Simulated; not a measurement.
# PBE0/cc-pVDZ run of C2H4OSi (SMILES OC#C[SiH3])

Aim: the vertical singlet–triplet gap of C2H4OSi at PBE0/cc-pVDZ, from 2 runs. 

The results are computed with an electronic-structure code.

73 further runs of the same task are left out: 73 set aside as unsound or not needed. Runs told in other sessions of the task aren't counted.

## (1) The molecule

The species is C2H4OSi (8 atoms), meant as a singlet with charge 0. SMILES: `OC#C[SiH3]`. Geometry: relaxed at PBE0-D4/def2-TZVP.

Bond lengths: O1–C2 1.296 Å, C2–C3 1.208 Å, C3–Si4 1.808 Å, O1–H5 0.965 Å, Si4–H6 1.485 Å, Si4–H7 1.485 Å, Si4–H8 1.485 Å. Angles: O1–C2–C3 176.6°, C2–C3–Si4 179.5°, C2–O1–H5 110.6°, C3–Si4–H6 110.5°, C3–Si4–H7 109.4°, C3–Si4–H8 110.4°, H6–Si4–H7 108.9°, H6–Si4–H8 108.8°, H7–Si4–H8 108.9°.

## (2) A single-point energy at PBE0/cc-pVDZ

Contents of in.yaml:

```yaml
crystal:
  periodic: [false, false, false]
  atoms:
    - {symbol: O, position_ang: [2.579200, 0.927900, 0.488100]}
    - {symbol: C, position_ang: [1.380900, 0.489600, 0.263100]}
    - {symbol: C, position_ang: [0.263000, 0.053700, 0.119800]}
    - {symbol: Si, position_ang: [-1.409600, -0.594800, -0.108400]}
    - {symbol: H, position_ang: [2.920800, 1.394400, -0.284700]}
    - {symbol: H, position_ang: [-2.349500, 0.046300, 0.846200]}
    - {symbol: H, position_ang: [-1.863400, -0.311200, -1.494000]}
    - {symbol: H, position_ang: [-1.429300, -2.063000, 0.114200]}
basis:
  gaussian: {orbitals: cc-pVDZ}
hamiltonian: {xc: pbe0}
accuracy: high
output: {orbitals: {seedname: orbitals}}
```

Started as:

```bash
$ dft run in.yaml --threads 1 --pin off --max-ram 2610MiB --events-out events.jsonl --progress --plain --runs-dir runs
```

The program printed:

```text
Warning: RAYON_NUM_THREADS=1 ignored (pool sized by the plan → 1); use --threads N
Functional definition: PBE0
  name "PBE0"
  parameter a = 0.25
  parameter kappa = 0.804
  parameter beta = 0.06672455060314922
  exchange = (1 - a)*pbe_x(kappa = kappa, mu = beta*pi^2/3) + a*exact_x
  correlation = pbe_c(beta = beta)
1782 factors; integrals over basis functions are off by at most 3.8e-9 eV
mean field evaluation 1: about -12049.1973 eV, gradient 4.2e1 eV
mean field evaluation 2: about -12047.3913 eV, gradient 4.8e1 eV
mean field evaluation 4: about -12053.2377 eV, gradient 2.2e0 eV
mean field evaluation 8: about -12053.4429 eV, gradient 3.0e-1 eV
mean field evaluation 16: about -12053.4431 eV, gradient 1.5e-5 eV
mean field -12053.44310846 eV, -442.9558641187 hartree, gradient 6.3e-8 eV, S^2 0.000000; 0 other end points of the search recorded, 0 dependent functions left out
reference -12053.44311098 eV, -442.9558642112 hartree; 19, 19 occupied and 61, 61 virtual orbitals, 1782 factors
Total energy: -12053.44311098 eV, -442.9558642112 hartree
```

Wall time 6.3 s (1 thread of Arm Neoverse V1, shared host); peak memory 0.24 GiB.

## (3) The triplet

Contents of job.yaml:

```yaml
crystal:
  periodic: [false, false, false]
  atoms:
    - {symbol: O, position_ang: [2.579200, 0.927900, 0.488100]}
    - {symbol: C, position_ang: [1.380900, 0.489600, 0.263100]}
    - {symbol: C, position_ang: [0.263000, 0.053700, 0.119800]}
    - {symbol: Si, position_ang: [-1.409600, -0.594800, -0.108400]}
    - {symbol: H, position_ang: [2.920800, 1.394400, -0.284700]}
    - {symbol: H, position_ang: [-2.349500, 0.046300, 0.846200]}
    - {symbol: H, position_ang: [-1.863400, -0.311200, -1.494000]}
    - {symbol: H, position_ang: [-1.429300, -2.063000, 0.114200]}
basis:
  gaussian:
    orbitals: cc-pVDZ
magnetization:
  spin_polarized: true
  initial_magnetization: 2
hamiltonian:
  xc: {name: PBE0}
accuracy: high
output: {orbitals: {seedname: orbitals}}
```

Started as:

```bash
$ dft run job.yaml --threads 1 --pin off --max-ram 2610MiB --events-out events.jsonl --progress --plain --runs-dir runs
```

The program printed, shortened:

```text
Warning: RAYON_NUM_THREADS=1 ignored (pool sized by the plan → 1); use --threads N
[... 7 set-up lines as earlier in the session ...]
1782 factors; integrals over basis functions are off by at most 3.8e-9 eV
mean field evaluation 1: about -12043.5675 eV, gradient 2.7e1 eV
mean field evaluation 2: about -12037.9105 eV, gradient 3.9e1 eV
mean field evaluation 4: about -12047.7048 eV, gradient 3.4e0 eV
mean field evaluation 8: about -12047.9786 eV, gradient 4.7e-1 eV
mean field evaluation 16: about -12047.9809 eV, gradient 3.1e-3 eV
mean field evaluation 32: about -12048.1523 eV, gradient 2.4e-4 eV
mean field -12048.15229993 eV, -442.7614304914 hartree, gradient 2.6e-8 eV, S^2 2.006125; 6 other end points of the search recorded, 0 dependent functions left out
reference -12048.15230272 eV, -442.7614305939 hartree; 20, 18 occupied and 60, 62 virtual orbitals, 1782 factors
Total energy: -12048.15230272 eV, -442.7614305939 hartree
```

Run time: 26 s. Hardware: 1 thread of Arm Neoverse V1, shared host; peak memory 0.34 GiB.

## (4) Outcome

Level: PBE0/cc-pVDZ.

```
                                        quantity          value
                           singlet: total energy  -442.95586 Eh
                            singlet: HOMO energy       -7.13 eV
                            singlet: LUMO energy        0.51 eV
                          singlet: HOMO–LUMO gap        7.64 eV
                           triplet: total energy  -442.76143 Eh
     triplet: HOMO energy (highest over α and β)       -2.25 eV
                                   triplet: ⟨S²⟩          2.006
vertical energy of the triplet above the singlet       5.291 eV
```

**Reading.** At this shape the triplet lies 5.29 eV (510 kJ/mol) above the singlet.
